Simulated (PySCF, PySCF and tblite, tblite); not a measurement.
# C5H9FO: conformers and averaged spectra

Aim: find the conformers of C5H9FO (`F[C@H]1CCCOC1`), weigh them, and average their properties.

Programs: PySCF 2.14.0 with density-fitted response routines of our own, and tblite 0.8.0. All values are computed, except where a source is named. Atoms count from 0 throughout.

### Step 1. The starting structure

16 atoms, charge 0, multiplicity 1; geometry from: MMFF94s geometry.

Bonds of the start (Å): C1–C2 1.50, C1–C6 1.53, C1–H7 1.11, C2–C3 1.52, C2–H8 1.10, C2–H9 1.11, C3–C4 1.53, C3–H10 1.09, C3–H11 1.11, C4–H12 1.09, C4–H13 1.09, C4–O5 1.42, C6–H14 1.09, C6–H15 1.10, F0–C1 1.36, O5–C6 1.44.

### Step 2. GFN2-xTB relaxation, conformer 1

Job settings and geometry (Å):

```
{"job": {"xc": "GFN2-xTB", "basis": "xTB", "kind": "relax"}, "charge": 0, "multiplicity": 1}
F      1.468800     2.089300    -0.289600
C      0.678200     1.141700     0.277000
C     -0.554900     0.934600    -0.560200
C     -1.356100    -0.266000    -0.094100
C     -0.453000    -1.498000     0.034200
O      0.649300    -1.230200     0.887800
C      1.472300    -0.158800     0.398800
H      0.400000     1.492900     1.288000
H     -0.266600     0.799900    -1.611200
H     -1.189800     1.838900    -0.529500
H     -2.191100    -0.478600    -0.768400
H     -1.783100    -0.051200     0.902300
H     -0.084400    -1.807400    -0.945800
H     -1.007500    -2.336200     0.448900
H      1.906600    -0.436200    -0.560200
H      2.303700    -0.025800     1.110300
```

Run with:

```console
$ OMP_NUM_THREADS=1 python ens_run.py task.json out
```

One launch serves the whole session.

Standard output:

```text
step      E/eV     max force
  0    -655.84116    1.246
  1    -655.88750    0.314
  2    -655.89481    0.304
  3    -655.90291    0.228
  4    -655.90810    0.198
  5    -655.91151    0.119
  6    -655.91302    0.083
  7    -655.91392    0.073
  8    -655.91450    0.056
  9    -655.91493    0.050
 10    -655.91532    0.055
 11    -655.91577    0.084
 12    -655.91626    0.094
 13    -655.91676    0.073
 14    -655.91719    0.055
 15    -655.91754    0.045
 16    -655.91784    0.050
 17    -655.91815    0.057
 18    -655.91847    0.048
 19    -655.91875    0.037
 20    -655.91875    0.037
 21    -655.91887    0.034
 22    -655.91905    0.024
 23    -655.91912    0.024
 24    -655.91925    0.028
 25    -655.91935    0.030
 26    -655.91946    0.027
 27    -655.91953    0.022
 28    -655.91960    0.021
 29    -655.91967    0.021
 30    -655.91974    0.020
 31    -655.91981    0.018
 32    -655.91987    0.017
 33    -655.91993    0.017
 34    -655.91999    0.018
 35    -655.92004    0.016
 36    -655.92009    0.015
 37    -655.92013    0.015
 38    -655.92016    0.014
 39    -655.92019    0.011
 40    -655.92020    0.009
 41    -655.92022    0.010
 42    -655.92023    0.011
 43    -655.92025    0.012
 44    -655.92026    0.008
 45    -655.92027    0.009
 46    -655.92028    0.008
 47    -655.92028    0.007
 48    -655.92029    0.005
 49    -655.92029    0.006
 50    -655.92030    0.005
 51    -655.92030    0.003
```

The energy fell by 0.079 eV, and the atoms moved 0.05 Å (root mean square).

**GFN2-xTB relaxation, conformer 2**

Job settings and geometry (Å):

```
{"job": {"xc": "GFN2-xTB", "basis": "xTB", "kind": "relax"}, "charge": 0, "multiplicity": 1}
F     -1.768300    -0.714500    -1.082900
C     -1.371000    -0.024800     0.016200
C     -0.359700    -0.903200     0.779500
C      0.952700    -0.974200     0.012400
C      1.459900     0.411200    -0.309900
O      0.495900     1.124300    -1.096600
C     -0.746000     1.299600    -0.416300
H     -2.250800     0.154400     0.640000
H     -0.770500    -1.911300     0.910300
H     -0.195100    -0.478100     1.776600
H      0.793000    -1.546500    -0.908800
H      1.692400    -1.525900     0.618300
H      2.375100     0.343100    -0.897300
H      1.696300     0.984000     0.586400
H     -1.425300     1.817900    -1.102400
H     -0.586400     1.953000     0.463000
```

Standard output:

```text
step      E/eV     max force
  0    -655.76718    1.030
  1    -655.80708    0.321
  2    -655.81590    0.299
  3    -655.82510    0.232
  4    -655.83251    0.220
  5    -655.83594    0.111
  6    -655.83710    0.069
  7    -655.83776    0.060
  8    -655.83836    0.051
  9    -655.83873    0.039
 10    -655.83873    0.039
 11    -655.83887    0.033
 12    -655.83910    0.023
 13    -655.83920    0.026
 14    -655.83943    0.041
 15    -655.83960    0.036
 16    -655.83979    0.035
 17    -655.83993    0.032
 18    -655.84004    0.023
 19    -655.84012    0.023
 20    -655.84019    0.026
 21    -655.84026    0.021
 22    -655.84033    0.018
 23    -655.84038    0.018
 24    -655.84043    0.017
 25    -655.84047    0.017
 26    -655.84051    0.016
 27    -655.84056    0.015
 28    -655.84060    0.016
 29    -655.84064    0.015
 30    -655.84067    0.012
 31    -655.84069    0.011
 32    -655.84070    0.009
 33    -655.84072    0.013
 34    -655.84074    0.009
 35    -655.84076    0.009
 36    -655.84077    0.007
 37    -655.84077    0.006
 38    -655.84078    0.005
 39    -655.84078    0.004
 40    -655.84079    0.005
 41    -655.84079    0.003
```

Relaxing gained 0.074 eV and moved the atoms by 0.04 Å on average (rms).

### Step 3. GFN2-xTB relaxation, conformer 3

Job settings and geometry (Å):

```
{"job": {"xc": "GFN2-xTB", "basis": "xTB", "kind": "relax"}, "charge": 0, "multiplicity": 1}
F      0.988100    -0.505000     1.644300
C      1.240600    -0.018900     0.382100
C      0.598400    -0.963800    -0.603500
C     -0.933800    -0.938100    -0.461500
C     -1.451700     0.362100     0.143300
O     -0.638000     1.447900    -0.296900
C      0.679600     1.398300     0.282400
H      2.340700    -0.008500     0.291600
H      0.961300    -1.986800    -0.472000
H      0.851300    -0.649700    -1.619800
H     -1.270500    -1.780900     0.173800
H     -1.383300    -1.111400    -1.439800
H     -1.475400     0.332400     1.242000
H     -2.471500     0.546600    -0.204300
H      0.638800     1.880100     1.273800
H      1.318100     2.004600    -0.346800
```

Standard output:

```text
step      E/eV     max force
  0    -655.62839    1.135
  1    -655.66840    0.307
  2    -655.67905    0.289
  3    -655.69009    0.273
  4    -655.69754    0.222
  5    -655.70139    0.137
  6    -655.70340    0.106
  7    -655.70473    0.085
  8    -655.70567    0.085
  9    -655.70628    0.050
 10    -655.70672    0.057
 11    -655.70714    0.059
 12    -655.70760    0.075
 13    -655.70811    0.078
 14    -655.70860    0.068
 15    -655.70900    0.055
 16    -655.70933    0.042
 17    -655.70962    0.042
 18    -655.70993    0.044
 19    -655.71028    0.051
 20    -655.71069    0.053
 21    -655.71115    0.064
 22    -655.71162    0.068
 23    -655.71206    0.051
 24    -655.71244    0.054
 25    -655.71283    0.053
 26    -655.71330    0.060
 27    -655.71385    0.062
 28    -655.71443    0.052
 29    -655.71500    0.052
 30    -655.71556    0.065
 31    -655.71617    0.095
 32    -655.71687    0.098
 33    -655.71773    0.074
 34    -655.71870    0.071
 35    -655.71967    0.074
 36    -655.72047    0.076
 37    -655.72103    0.053
 38    -655.72143    0.045
 39    -655.72177    0.040
 40    -655.72177    0.040
 41    -655.72191    0.038
 42    -655.72229    0.036
 43    -655.72244    0.036
 44    -655.72285    0.041
 45    -655.72310    0.039
 46    -655.72332    0.031
 47    -655.72348    0.026
 48    -655.72361    0.023
 49    -655.72368    0.022
 50    -655.72375    0.019
 51    -655.72383    0.020
 52    -655.72391    0.020
 53    -655.72398    0.018
 54    -655.72404    0.027
 55    -655.72412    0.029
 56    -655.72422    0.025
 57    -655.72434    0.027
 58    -655.72446    0.028
 59    -655.72458    0.028
 60    -655.72470    0.026
 61    -655.72481    0.024
 62    -655.72490    0.022
 63    -655.72499    0.023
 64    -655.72507    0.023
 65    -655.72516    0.022
 66    -655.72524    0.017
 67    -655.72529    0.016
 68    -655.72534    0.017
 69    -655.72539    0.018
 70    -655.72545    0.020
 71    -655.72551    0.021
 72    -655.72556    0.023
 73    -655.72564    0.026
 74    -655.72573    0.027
 75    -655.72585    0.024
 76    -655.72594    0.022
 77    -655.72601    0.021
 78    -655.72608    0.021
 79    -655.72616    0.025
 80    -655.72624    0.018
 81    -655.72630    0.020
 82    -655.72636    0.019
 83    -655.72643    0.020
 84    -655.72651    0.024
 85    -655.72663    0.024
 86    -655.72679    0.032
 87    -655.72701    0.041
 88    -655.72731    0.042
 89    -655.72771    0.045
 90    -655.72827    0.048
 91    -655.72898    0.056
 92    -655.72927    0.102
 93    -655.72872    0.127
 94    -655.73024    0.047
 95    -655.73053    0.044
 96    -655.73121    0.069
 97    -655.73159    0.071
 98    -655.73223    0.109
 99    -655.73347    0.102
100    -655.73481    0.166
101    -655.73795    0.102
102    -655.73704    0.224
103    -655.74000    0.077
104    -655.74091    0.123
105    -655.74351    0.132
106    -655.74518    0.104
107    -655.74700    0.117
108    -655.74863    0.115
109    -655.75021    0.084
110    -655.75152    0.089
111    -655.74911    0.221
112    -655.75265    0.049
113    -655.75302    0.046
114    -655.75379    0.042
115    -655.75400    0.040
116    -655.75431    0.035
117    -655.75445    0.034
118    -655.75453    0.020
119    -655.75457    0.013
120    -655.75461    0.011
121    -655.75464    0.009
122    -655.75466    0.009
123    -655.75467    0.007
124    -655.75468    0.005
125    -655.75469    0.004
126    -655.75469    0.003
```

Gain 0.126 eV; displacement 0.69 Å root mean square.

### Step 4. DFT optimisation, start 1: PBE0-D3(BJ)/def2-SVP

Job settings and geometry (Å):

```
{"job": {"kind": "geom", "xc": "PBE0", "basis": "def2-SVP", "d3": "d3bj", "grid": 1, "maxiter": 40}, "charge": 0, "multiplicity": 1}
F      1.468706     2.121628    -0.212986
C      0.656775     1.129677     0.301936
C     -0.560586     0.932420    -0.595135
C     -1.360676    -0.258797    -0.071527
C     -0.444975    -1.478712     0.036747
O      0.664668    -1.226154     0.872256
C      1.459702    -0.173178     0.390706
H      0.358160     1.462385     1.303968
H     -0.215222     0.736738    -1.613378
H     -1.167515     1.838896    -0.609410
H     -2.193831    -0.481473    -0.738140
H     -1.759375    -0.025217     0.917474
H     -0.096832    -1.771328    -0.966276
H     -0.967049    -2.322437     0.491424
H      1.858745    -0.409382    -0.608473
H      2.291708    -0.066120     1.089403
```

Standard output:

```text
step      E/eV     max force
  0    -10077.34083   0.8227
  1    -10077.37232   0.1563
  2    -10077.37339   0.0093
```

It took 56 s on 1 thread of AMD EPYC, shared host; peak memory 0.57 GiB.

Gain 0.033 eV; displacement 0.03 Å root mean square.

### Step 5. DFT optimisation, start 2: PBE0-D3(BJ)/def2-SVP

Job settings and geometry (Å):

```
{"job": {"kind": "geom", "xc": "PBE0", "basis": "def2-SVP", "d3": "d3bj", "grid": 1, "maxiter": 40}, "charge": 0, "multiplicity": 1}
F     -1.791351    -0.731643    -1.088327
C     -1.352556    -0.037309     0.022682
C     -0.355420    -0.898700     0.793859
C      0.951770    -0.993181     0.008834
C      1.448626     0.415822    -0.309890
O      0.507192     1.129313    -1.080255
C     -0.718862     1.287312    -0.417885
H     -2.252054     0.164740     0.619397
H     -0.782257    -1.890404     0.952089
H     -0.180415    -0.435482     1.767227
H      0.770287    -1.522505    -0.927913
H      1.704815    -1.535448     0.580714
H      2.357506     0.385804    -0.913331
H      1.656272     0.960303     0.625994
H     -1.376943     1.795946    -1.125282
H     -0.594208     1.914377     0.480676
```

Standard output:

```text
step      E/eV     max force
  0    -10077.32292   0.7945
  1    -10077.35597   0.1594
  2    -10077.35745   0.0465
  3    -10077.35755   0.0132
```

Wall time 72 s (1 thread of AMD EPYC, shared host); peak memory 0.57 GiB.

The energy fell by 0.035 eV, and the atoms moved 0.03 Å (root mean square).

### Step 6. DFT optimisation, start 3: PBE0-D3(BJ)/def2-SVP

Job settings and geometry (Å):

```
{"job": {"kind": "geom", "xc": "PBE0", "basis": "def2-SVP", "d3": "d3bj", "grid": 1, "maxiter": 40}, "charge": 0, "multiplicity": 1}
F      1.752433    -0.715726     1.340860
C      1.385041    -0.046030     0.185234
C      0.497002    -0.952322    -0.665115
C     -0.926204    -0.914220    -0.114796
C     -1.469987     0.518832    -0.236726
O     -0.437838     1.484530    -0.314548
C      0.612654     1.228480     0.579532
H      2.323949     0.185405    -0.329943
H      0.896509    -1.966437    -0.643190
H      0.509188    -0.588933    -1.693282
H     -0.904897    -1.226348     0.930944
H     -1.569459    -1.603787    -0.660220
H     -2.128007     0.749108     0.615043
H     -2.039074     0.646508    -1.160193
H      0.234146     1.101417     1.604476
H      1.256944     2.108467     0.550513
```

Standard output:

```text
step      E/eV     max force
  0    -10077.13223   0.7577
  1    -10077.15701   0.1287
  2    -10077.15799   0.0773
  3    -10077.15838   0.0218
```

Run time: 73 s. Hardware: 1 thread of AMD EPYC, shared host; peak memory 0.57 GiB.

Relaxing gained 0.026 eV and moved the atoms by 0.02 Å on average (rms).

### Step 7. Shieldings, conformer 1: PBE0/pcSseg-1

Job settings and geometry (Å):

```
{"job": {"xc": "PBE0", "basis": "pcSseg-1", "kind": "nmr", "pop": true}, "charge": 0, "multiplicity": 1}
F      1.483072     2.104575    -0.237692
C      0.666755     1.130802     0.293805
C     -0.559628     0.939148    -0.573894
C     -1.355235    -0.266781    -0.082486
C     -0.446146    -1.478586     0.050447
O      0.655788    -1.207227     0.880421
C      1.455427    -0.167414     0.392144
H      0.369352     1.449816     1.309416
H     -0.213581     0.769272    -1.608816
H     -1.169943     1.855630    -0.582676
H     -2.188477    -0.490473    -0.767637
H     -1.798577    -0.048408     0.903742
H     -0.095110    -1.796943    -0.954257
H     -0.977303    -2.329040     0.502484
H      1.859227    -0.405090    -0.614824
H      2.306780    -0.050335     1.078412
```

Standard output:

```text
coarse grid: 13184 points
cycle   1  E = -370.4201630973  dE =  8.995e-01  |g| = 6.577e-01  |ddm| = 3.398e+00
cycle   2  E = -370.3584349625  dE =  6.173e-02  |g| = 9.122e-01  |ddm| = 1.234e+00
cycle   3  E = -370.4960448321  dE = -1.376e-01  |g| = 7.919e-02  |ddm| = 7.760e-01
cycle   4  E = -370.4970329261  dE = -9.881e-04  |g| = 3.659e-02  |ddm| = 7.627e-02
cycle   5  E = -370.4973048413  dE = -2.719e-04  |g| = 6.376e-03  |ddm| = 3.057e-02
cycle   6  E = -370.4973108738  dE = -6.032e-06  |g| = 2.405e-03  |ddm| = 5.852e-03
final grid: 127200 points
cycle   7  E = -370.5584507844  dE = -3.967e-05  |g| = 1.182e-02  |ddm| = 2.742e-02
cycle   8  E = -370.5584207848  dE =  3.000e-05  |g| = 1.767e-02  |ddm| = 1.894e-02
cycle   9  E = -370.5584764189  dE = -5.563e-05  |g| = 9.137e-04  |ddm| = 1.190e-02
cycle  10  E = -370.5584765904  dE = -1.715e-07  |g| = 2.768e-04  |ddm| = 1.070e-03
cycle  11  E = -370.5584766069  dE = -1.659e-08  |g| = 6.259e-05  |ddm| = 2.940e-04
cycle  12  E = -370.5584766075  dE = -5.956e-10  |g| = 3.018e-05  |ddm| = 6.607e-05
converged SCF energy = -370.5584766075

GIAO shielding tensors (ppm)
atom      isotropic    diamagn.    paramagn.     s11        s22        s33       span
  0 F      390.521     470.934     -80.413    376.378    385.538    409.646     33.267
  1 C       98.158     245.693    -147.535     65.428     75.697    153.349     87.921
  2 C      151.640     248.100     -96.460    143.353    152.601    158.966     15.612
  3 C      157.601     248.929     -91.328    145.520    158.137    169.146     23.626
  4 C      116.316     244.358    -128.042     91.842    103.504    153.601     61.759
  5 O      289.062     395.203    -106.140    248.252    293.850    325.084     76.832
  6 C      111.967     245.669    -133.702     86.411     99.409    150.081     63.670
  7 H       27.069      30.054      -2.984     23.863     27.785     29.560      5.697
  8 H       29.997      30.600      -0.604     27.239     28.314     34.436      7.197
  9 H       29.189      29.543      -0.354     25.093     27.247     35.228     10.135
 10 H       29.942      29.518       0.423     25.514     27.412     36.899     11.385
 11 H       29.783      30.281      -0.498     25.950     27.849     35.550      9.601
 12 H       28.249      29.467      -1.218     23.619     27.583     33.544      9.925
 13 H       27.541      28.281      -0.740     23.161     26.487     32.974      9.814
 14 H       28.326      29.555      -1.229     24.731     27.955     32.292      7.560
 15 H       27.236      28.218      -0.982     23.353     26.637     31.716      8.363
```

Run time: 55 s. Hardware: 1 thread of AMD EPYC, shared host; peak memory 0.9 GiB.

This run: HOMO -7.49 eV, LUMO 1.36 eV; dipole 1.81 D.

The fields below are evaluated on a grid from the run's orbitals.

Frontier orbitals at PBE0/pcSseg-1, with the share of their density that lies nearest to each atom:

| orbital | energy (eV) | lies on |
| --- | --- | --- |
| HOMO | -7.49 | O5 52 %; C1 8 %; C3, C6 about 6 % each |
| LUMO | 1.36 | H10 18 %; H9, H13 about 11 % each; H8, H11, H12 about 9 % each |

ELF in a plane through or near 8 of the atoms.

Values, 10 rows by 14 columns:
```
0.00 0.00 0.00 0.00 0.00 0.00 0.00 0.00 0.00 0.00 0.00 0.00 0.00 0.00
0.00 0.00 0.00 0.00 0.00 0.00 0.00 0.00 0.00 0.00 0.00 0.00 0.00 0.00
0.00 0.00 0.00 0.02 0.05 0.01 0.43 0.38 0.01 0.15 0.20 0.00 0.00 0.00
0.00 0.00 0.06 0.94 0.96 0.31 0.75 0.75 0.39 0.92 0.95 0.31 0.00 0.00
0.00 0.00 0.02 0.53 0.76 0.64 0.52 0.39 0.17 0.47 0.10 0.00 0.00 0.00
0.00 0.00 0.01 0.19 0.52 0.47 0.52 0.35 0.46 0.46 0.71 0.65 0.09 0.00
0.00 0.00 0.11 0.98 0.99 0.60 0.81 0.28 0.74 0.36 0.86 0.72 0.09 0.00
0.00 0.00 0.00 0.19 0.30 0.03 0.89 1.00 0.79 0.01 0.20 0.08 0.00 0.00
0.00 0.00 0.00 0.00 0.00 0.00 0.61 0.95 0.49 0.00 0.00 0.00 0.00 0.00
0.00 0.00 0.00 0.00 0.00 0.00 0.00 0.00 0.00 0.00 0.00 0.00 0.00 0.00
```
The map spans 10.0 Å across and 9.7 Å up, centred on the molecule. Atoms in the plane (x, y in Å): F0 (2.4, -0.8), C1 (1.2, -0.4), C2 (0.1, -1.2), C3 (-1.2, -0.6), C4 (-1.2, 0.9), C6 (1.1, 1.1), H9 (0.2, -2.3), H10 (-2.1, -1.1).

On the surface of density 0.002 e/bohr³ the electrostatic potential runs from -1.33 V near O5 to 0.82 V near H10.

### Step 8. Single-point energy, conformer 1: PBE0/def2-TZVP

The job, as its differences from that of step 7:

```diff
@@ -1,2 +1,2 @@
-{"job": {"xc": "PBE0", "basis": "pcSseg-1", "kind": "nmr", "pop": true}, "charge": 0, "multiplicity": 1}
+{"job": {"xc": "PBE0", "basis": "def2-TZVP", "kind": "sp"}, "charge": 0, "multiplicity": 1}
 F      1.483072     2.104575    -0.237692
```

Standard output:

```text
coarse grid: 13184 points
cycle   1  E = -370.6663579204  dE =  8.919e-01  |g| = 6.807e-01  |ddm| = 2.915e+00
cycle   2  E = -370.5881443056  dE =  7.821e-02  |g| = 9.809e-01  |ddm| = 1.755e+00
cycle   3  E = -370.7470405990  dE = -1.589e-01  |g| = 8.669e-02  |ddm| = 1.173e+00
cycle   4  E = -370.7481449831  dE = -1.104e-03  |g| = 4.321e-02  |ddm| = 9.722e-02
cycle   5  E = -370.7485168877  dE = -3.719e-04  |g| = 8.270e-03  |ddm| = 4.075e-02
cycle   6  E = -370.7485268946  dE = -1.001e-05  |g| = 2.821e-03  |ddm| = 7.976e-03
cycle   7  E = -370.7485282470  dE = -1.352e-06  |g| = 6.234e-04  |ddm| = 2.786e-03
final grid: 127200 points
cycle   8  E = -370.7426641676  dE = -8.934e-05  |g| = 1.179e-02  |ddm| = 7.529e-02
cycle   9  E = -370.7426354712  dE =  2.870e-05  |g| = 1.730e-02  |ddm| = 1.897e-02
cycle  10  E = -370.7426909055  dE = -5.543e-05  |g| = 1.241e-03  |ddm| = 1.149e-02
cycle  11  E = -370.7426911738  dE = -2.683e-07  |g| = 3.898e-04  |ddm| = 1.820e-03
cycle  12  E = -370.7426912052  dE = -3.136e-08  |g| = 9.526e-05  |ddm| = 5.159e-04
cycle  13  E = -370.7426912067  dE = -1.494e-09  |g| = 4.365e-05  |ddm| = 1.244e-04
cycle  14  E = -370.7426912070  dE = -2.823e-10  |g| = 6.126e-06  |ddm| = 4.935e-05
converged SCF energy = -370.7426912070
```

It took 46 s on 1 thread of AMD EPYC, shared host; peak memory 1 GiB.

Key values: HOMO -7.48 eV, LUMO 1.15 eV; dipole 1.79 D.

(Continued in part 2 of 3.)
